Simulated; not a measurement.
A first try at a single point in a Gaussian basis of C5H10B, SMILES CC1BCC[CH]1, using the DFT code, driven from Python.

Contents of `c5h10b.xyz`:
```text
16

C     1.92630    0.02000    0.18680
C     0.70280    0.45100   -0.62790
B    -0.31050    1.29550    0.24910
C    -1.64310    0.46810    0.41780
C    -1.29620   -0.91640   -0.11660
C    -0.13030   -0.74450   -1.08690
H     2.48780    0.91270    0.53720
H     1.62530   -0.58770    1.06820
H     2.60620   -0.58680   -0.44810
H     1.02290    1.04110   -1.51210
H     0.09560    1.92050    1.16700
H    -2.44320    0.93520   -0.19490
H    -1.95410    0.42100    1.48310
H    -2.16570   -1.37490   -0.63320
H    -0.98130   -1.57480    0.72330
H     0.45760   -1.67990   -1.21270
```

`energy.py`:
```python
"""Single point of C5H10B in a Gaussian basis."""

from pathlib import Path

import dft as az
import numpy as np
import pandas as pd

mol = az.Crystal.molecule_from_extxyz("c5h10b.xyz")

setup = (
    mol.calculation()
    .functional("B3LYP", dispersion="d3bj")
    .spin("collinear", total=1)
    .forces()
    .orbitals()
)
outcome = setup.run(threads=1, backend="cpu", runs_dir="c5h10b_runs")
data = outcome.report

print("reference energy %16.6f eV" % data["reference_energy_ev"])
print("total energy     %16.6f eV" % data["free_energy_ev"])
print("occupied (up, down):", data["n_occupied"], " virtual:", data["n_virtual"], " frozen:", data["n_frozen"])

field = data["mean_field"]
print("<S^2> =", round(abs(field["state"]["spin_squared"]), 4), " relativity:", field["relativity"])
print("passes:", field["passes"])
if "symmetry" in field:
    print("occupied orbitals by irrep:", field["symmetry"]["occupied"])

symbols = [site.symbol for site in mol.cartesian_sites]
print("forces (eV/A)")
for symbol, f in zip(symbols, data["forces_ev_ang"]):
    print(f"  {symbol:2s} {f[0]:9.4f} {f[1]:9.4f} {f[2]:9.4f}")

charges = data["charge_distribution"]
table = pd.DataFrame({"atom": symbols, "mulliken": charges["mulliken_charges_e"], "lowdin": charges["lowdin_charges_e"]})
print(table.round(3).to_string())
print("dipole (e A):", np.round(charges["dipole_moment_e_ang"], 4) + 0.0)

lines = Path(data["orbitals_path"]).read_text().splitlines()
field_of = lambda key: [line.split("=")[1].strip() for line in lines if line.startswith(key)]
orbitals = [(27.211386 * float(e), s, float(n)) for e, s, n in zip(field_of("Ene="), field_of("Spin="), field_of("Occup="))]
homo = max(e for e, _, n in orbitals if n > 0.5)
lumo = min(e for e, _, n in orbitals if n < 0.5)
print(f"HOMO {homo:.3f} eV, LUMO {lumo:.3f} eV, gap {lumo - homo:.3f} eV")
```

Output of `python energy.py`:
```text
Traceback (most recent call last):
  File "energy.py", line 18, in <module>
    outcome = setup.run(threads=1, backend="cpu", runs_dir="c5h10b_runs")
  ...
dft.RefusalError: crystal.periodic: [false, false, false] — plane waves serve no molecule in free space; run it in a periodic box (the manual's SCF settings, § Molecules in a box). Leave crystal.periodic out and type crystal.lattice, kpoints, scf.occupations.method, an open shell's moments and, for an ion, output.charged_corrections. Or set basis.gaussian
```
(Library frames cut from the traceback.)

Find the fault and give the corrected script.

The fault: no basis is stated. Mended:

```diff
--- before
+++ after
@@ -12,2 +12,3 @@
     mol.calculation()
+    .basis(gaussian="cc-pVDZ")
     .functional("B3LYP", dispersion="d3bj")
```

The mended script runs so:

Output of `python energy.py`:
```text
reference energy     -6022.353091 eV
total energy         -6022.978382 eV
occupied (up, down): [23, 22]  virtual: [111, 112]  frozen: 0
<S^2> = 0.7532  relativity: none
passes: {'evaluations': 17, 'products': 14}
occupied orbitals by irrep: [{'A': 23}, {'A': 22}]
forces (eV/A)
  C     0.4531    0.1009    0.0338
  C    -0.8662    0.6475   -1.3683
  B     0.4353   -2.0373    1.3282
  C    -0.2021    0.8327    0.0542
  C    -0.2719   -0.2581   -1.1540
  C     0.6968   -0.6377    1.7233
  H    -0.1053   -0.3217    0.0171
  H     0.1694    0.1951   -0.2231
  H    -0.1209    0.0556    0.2762
  H     0.3501   -0.0255    0.0326
  H     0.1008    1.3221   -0.0190
  H    -0.1594   -0.0856    0.2745
  H    -0.2322    0.3020   -0.3690
  H     0.1642   -0.2713    0.3353
  H    -0.1286   -0.0514   -0.2285
  H    -0.2830    0.2329   -0.7133
   atom  mulliken  lowdin
0     C     0.001   0.047
1     C    -0.036  -0.040
2     B     0.058  -0.264
3     C     0.004   0.032
4     C    -0.001  -0.021
5     C    -0.075   0.031
6     H     0.027   0.020
7     H     0.020   0.017
8     H     0.022   0.011
9     H    -0.003   0.042
10    H    -0.064  -0.003
11    H     0.021   0.053
12    H     0.007   0.039
13    H     0.010   0.016
14    H     0.021   0.024
15    H    -0.011  -0.004
dipole (e A): [-0.0025  0.0229  0.0216]
HOMO -5.596 eV, LUMO -1.561 eV, gap 4.035 eV
```

Notes:
- Total energies depend on the basis set; only differences at equal settings carry meaning.
- The geometry is a force-field or estimated start, not a minimum of this method, and the basis set is short of its limit.
- The species is open-shell (spin multiplicity 2).
- The Löwdin charges here are taken after orthogonalising the functions within each atom; they differ from plain Löwdin charges, and their signs can be unphysical.
- Total less reference energy is the dispersion correction.
- b3lyp holds the VWN-RPA fit, as in Gaussian; the form of ORCA and Turbomole is b3lyp5.
- Levels such as HOMO and LUMO are orbital energies: with these approximate functionals they aren't the ionisation energy and electron affinity, and their gap isn't the fundamental gap.
- Hardware and time: 14 s on 1 thread of Arm Neoverse V2, on a shared host, peak memory 0.5 GiB.

(Lines on the test bed's own set-up are left out of the output.)
